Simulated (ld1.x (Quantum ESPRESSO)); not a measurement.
# A TM potential for Tb, from input to tests

Do these settings give a usable potential? It is generated, then checked for transferability, scattering, ghosts and hardness.

Method: ld1.x (Quantum ESPRESSO) 7.5, PBEsol, scalar-relativistic.

## 1. The atom and the settings

The settings as typed:

| Property | Result |
| --- | --- |
| element | terbium (Tb, Z = 65) |
| type | norm-conserving Troullier–Martins (Kleinman–Bylander form) |
| frozen core | [Xe] |
| valence charge | 11 |
| reference configuration | 4f9 5d0 6s1.5 6p0 (charge +0.5) |
| partial waves | 6p (bound, empty): rc 3.80 bohr; 5d (bound, empty): rc 3.65 bohr; 4f (bound): rc 0.95 bohr; 6s (bound): rc 2.70 bohr |
| local potential | the s channel |
| core correction | Bessel-smoothed model core inside 0.50 bohr |

An earlier all-electron run gives the scale for the radii.

All-electron outer shells of the reference configuration (PBEsol, scalar-relativistic, ld1.x):

```tsv
shell	level (eV)	outermost node (bohr)	outermost maximum (bohr)
5s	-50.59	0.64	1.18
5p	-27.91	0.69	1.35
6s	-6.16	1.60	3.41
4f	-6.10	–	0.56
5d	-4.01	0.78	2.07
6p	-3.18	1.94	4.48
```

## 2. The generation run

Tb.in

```
 &input
   title='Tb', zed=65., rel=1, dft='PBESOL', iswitch=3,
   config='[Xe] 4f9 5d0 6s1.5 6p0',
   nld=4, rlderiv=4.10, eminld=-2.0, emaxld=5.0, deld=0.02
 /
 &inputp
   pseudotype=2, tm=.true., lloc=0,
   nlcc=.true., new_core_ps=.true., rcore=0.50,
   file_pseudopw='Tb.UPF', file_wfcaegen='ae.wfc', file_wfcncgen='nc.wfc', file_beta='beta', file_chi='chi'
 /
4
6P  2  1   0.00   0.00  3.80  3.80  0.0
5D  3  2   0.00   0.00  3.65  3.65  0.0
4F  4  3   9.00   0.00  0.95  0.95  0.0
6S  1  0   1.50   0.00  2.70  2.70  0.0
 &test
   configts(1)='4f9 5d0 6s1.5 6p0'
 /
```

Run with:

```
$ ld1.x < Tb.in > Tb.out
```

Output in Tb.out (without the banner and most projector matrices):

```text
     Program LD1 v.7.5
     --------------------------- All-electron run ----------------------------

     Tb
     scalar relativistic calculation

     atomic number is 65.00
     dft =PBESOL   lsd =0 sic =0 latt =0  beta=0.20 tr2=1.0E-14
     Exchange-correlation= PBESOL
                           (   1   4  10   8   0   0   0)
     mesh =1263 r(mesh) =  99.54529 a.u. xmin = -7.00 dx = 0.01250
     1 Ry =  13.60569312 eV, c = 137.03599908

     n l     nl                  e(Ry)          e(Ha)          e(eV)
     1 0     1S 1( 2.00)     -3810.4587     -1905.2293    -51843.9315
     2 0     2S 1( 2.00)      -631.8591      -315.9296     -8596.8817
     2 1     2P 1( 6.00)      -561.5307      -280.7653     -7640.0139
     3 0     3S 1( 2.00)      -140.2980       -70.1490     -1908.8522
     3 1     3P 1( 6.00)      -118.6136       -59.3068     -1613.8201
     4 0     4S 1( 2.00)       -27.9450       -13.9725      -380.2118
     4 1     4P 1( 6.00)       -20.8060       -10.4030      -283.0804
     3 2     3D 1(10.00)       -90.3561       -45.1781     -1229.3577
     5 0     5S 1( 2.00)        -3.7180        -1.8590       -50.5864
     5 1     5P 1( 6.00)        -2.0517        -1.0258       -27.9144
     4 2     4D 1(10.00)       -11.0121        -5.5060      -149.8271
     4 3     4F 1( 9.00)        -0.4487        -0.2244        -6.1049
     5 2     5D 1( 0.00)        -0.2949        -0.1475        -4.0128
     6 0     6S 1( 1.50)        -0.4526        -0.2263        -6.1585
     6 1     6P 1( 0.00)        -0.2338        -0.1169        -3.1805

     final scf error:  3.8E-15 reached in  36 iterations

     Etot =  -23409.848906 Ry,  -11704.924453 Ha, -318507.220265 eV

     Ekin =   25196.383534 Ry,   12598.191767 Ha,  342814.262178 eV
     Encl =  -57206.714379 Ry,  -28603.357190 Ha, -778337.000416 eV
     Eh   =    9104.201985 Ry,    4552.100993 Ha,  123868.978343 eV
     Exc  =    -503.720046 Ry,    -251.860023 Ha,   -6853.460371 eV

     normalization and overlap integrals

     s(1S/1S) =  1.000000  <r> =   0.0215  <r2> =    0.0006  r(max) =   0.0136
     s(2S/2S) =  1.000000  <r> =   0.0915  <r2> =    0.0099  r(max) =   0.0772
     s(2P/2P) =  1.000000  <r> =   0.0809  <r2> =    0.0080  r(max) =   0.0632
     s(3S/3S) =  1.000000  <r> =   0.2395  <r2> =    0.0655  r(max) =   0.2205
     s(3P/3P) =  1.000000  <r> =   0.2382  <r2> =    0.0657  r(max) =   0.2150
     s(4S/4S) =  1.000000  <r> =   0.5416  <r2> =    0.3311  r(max) =   0.5031
     s(4P/4P) =  1.000000  <r> =   0.5738  <r2> =    0.3746  r(max) =   0.5289
     s(3D/3D) =  1.000000  <r> =   0.2166  <r2> =    0.0551  r(max) =   0.1761
     s(5S/5S) =  1.000000  <r> =   1.3263  <r2> =    1.9818  r(max) =   1.1772
     s(5P/5P) =  1.000000  <r> =   1.5716  <r2> =    2.8154  r(max) =   1.3507
     s(4D/4D) =  1.000000  <r> =   0.6240  <r2> =    0.4521  r(max) =   0.5491
     s(4F/4F) =  1.000000  <r> =   0.9062  <r2> =    1.1436  r(max) =   0.5561
     s(5D/5D) =  1.000000  <r> =   3.0292  <r2> =   11.3215  r(max) =   2.0660
     s(6S/6S) =  1.000000  <r> =   3.9297  <r2> =   17.4491  r(max) =   3.4063
     s(6P/6P) =  1.000000  <r> =   5.2388  <r2> =   31.1486  r(max) =   4.4844

     ------------------------ End of All-electron run ------------------------

     --------------------- Generating NC pseudopotential ---------------------

      Generating local pot.: lloc=0, matching radius rcloc =   2.7000

      Computing core charge for nlcc:

       r > 0.50 : true rho core
      Core charge pseudized with two Bessel functions
      Integrated core pseudo-charge :  29.18

      Wfc   6P  rcut= 3.764  Using Troullier-Martins method

      Wfc   5D  rcut= 3.672  Using Troullier-Martins method

      Wfc   4F  rcut= 0.952  Using Troullier-Martins method

     ------------------- End of pseudopotential generation -------------------

     [... the all-electron block is printed once more ...]


     Computing logarithmic derivative in   4.08321
     Computing logarithmic derivative in   4.08321
     Computing the partial wave expansion
       no projector for channel:   0
     R is outside the sphere for l=    1 j= 0.00
     R is outside the sphere for l=    2 j= 0.00
     R is outside the sphere for l=    3 j= 0.00

     ---------------------- Testing the pseudopotential ----------------------

     Tb
     scalar relativistic calculation

     atomic number is 65.00   valence charge is 11.00
     dft =PBESOL   lsd =0 sic =0 latt =0  beta=0.20 tr2=1.0E-14
     mesh =1263 r(mesh) =  99.54529 xmin = -7.00 dx = 0.01250

     n l     nl             e AE (Ry)        e PS (Ry)    De AE-PS (Ry)
     4 3     4F   1( 9.00)       -0.44870       -0.44859       -0.00011
     3 2     5D   1( 0.00)       -0.29494       -0.29494        0.00000
     1 0     6S   1( 1.50)       -0.45264       -0.45264        0.00000
     2 1     6P   1( 0.00)       -0.23376       -0.23376       -0.00000

     eps = 2.2E-15  iter = 13

     Etot =  -23409.848906 Ry,  -11704.924453 Ha, -318507.220265 eV
     Etotps =  -174.441127 Ry,     -87.220563 Ha,   -2373.392435 eV

     Ekin =     307.649268 Ry,     153.824634 Ha,    4185.781524 eV
     Encl =    -158.659111 Ry,     -79.329555 Ha,   -2158.667170 eV
     Ehrt =      92.238676 Ry,      46.119338 Ha,    1254.971121 eV
     Ecxc =    -108.837963 Ry,     -54.418982 Ha,   -1480.815928 eV
     (Ecc =     -78.871101 Ry,     -39.435550 Ha,   -1073.095992 eV)
     Epseu=    -306.831996 Ry,    -153.415998 Ha,   -4174.661982 eV

     ---------------------- End of pseudopotential test ----------------------
```

Wall time 2.3 s (1 thread of Neoverse-V1, shared host). This counts the later configuration tests of the new file too.

Partial waves on a coarse radial grid (AE all-electron, PS pseudo):

```csv
r (bohr),5d AE,5d PS
0.190,0.1093,0.0025
0.380,-0.1929,0.0190
0.570,-0.1986,0.0596
0.760,-0.0211,0.1276
0.950,0.1751,0.2183
1.140,0.3335,0.3205
1.330,0.4462,0.4199
1.520,0.5193,0.5037
1.710,0.5621,0.5635
1.900,0.5827,0.5973
2.090,0.5877,0.6079
2.280,0.5821,0.6012
2.470,0.5694,0.5837
2.660,0.5522,0.5609
2.850,0.5323,0.5366
3.040,0.5110,0.5125
3.230,0.4888,0.4891
3.420,0.4662,0.4662
3.610,0.4434,0.4434
3.800,0.4206,0.4206
3.990,0.3978,0.3978
4.180,0.3754,0.3754
4.370,0.3532,0.3532
4.560,0.3315,0.3315
4.750,0.3104,0.3104
4.940,0.2900,0.2900
```

[end of part 1 of 2]
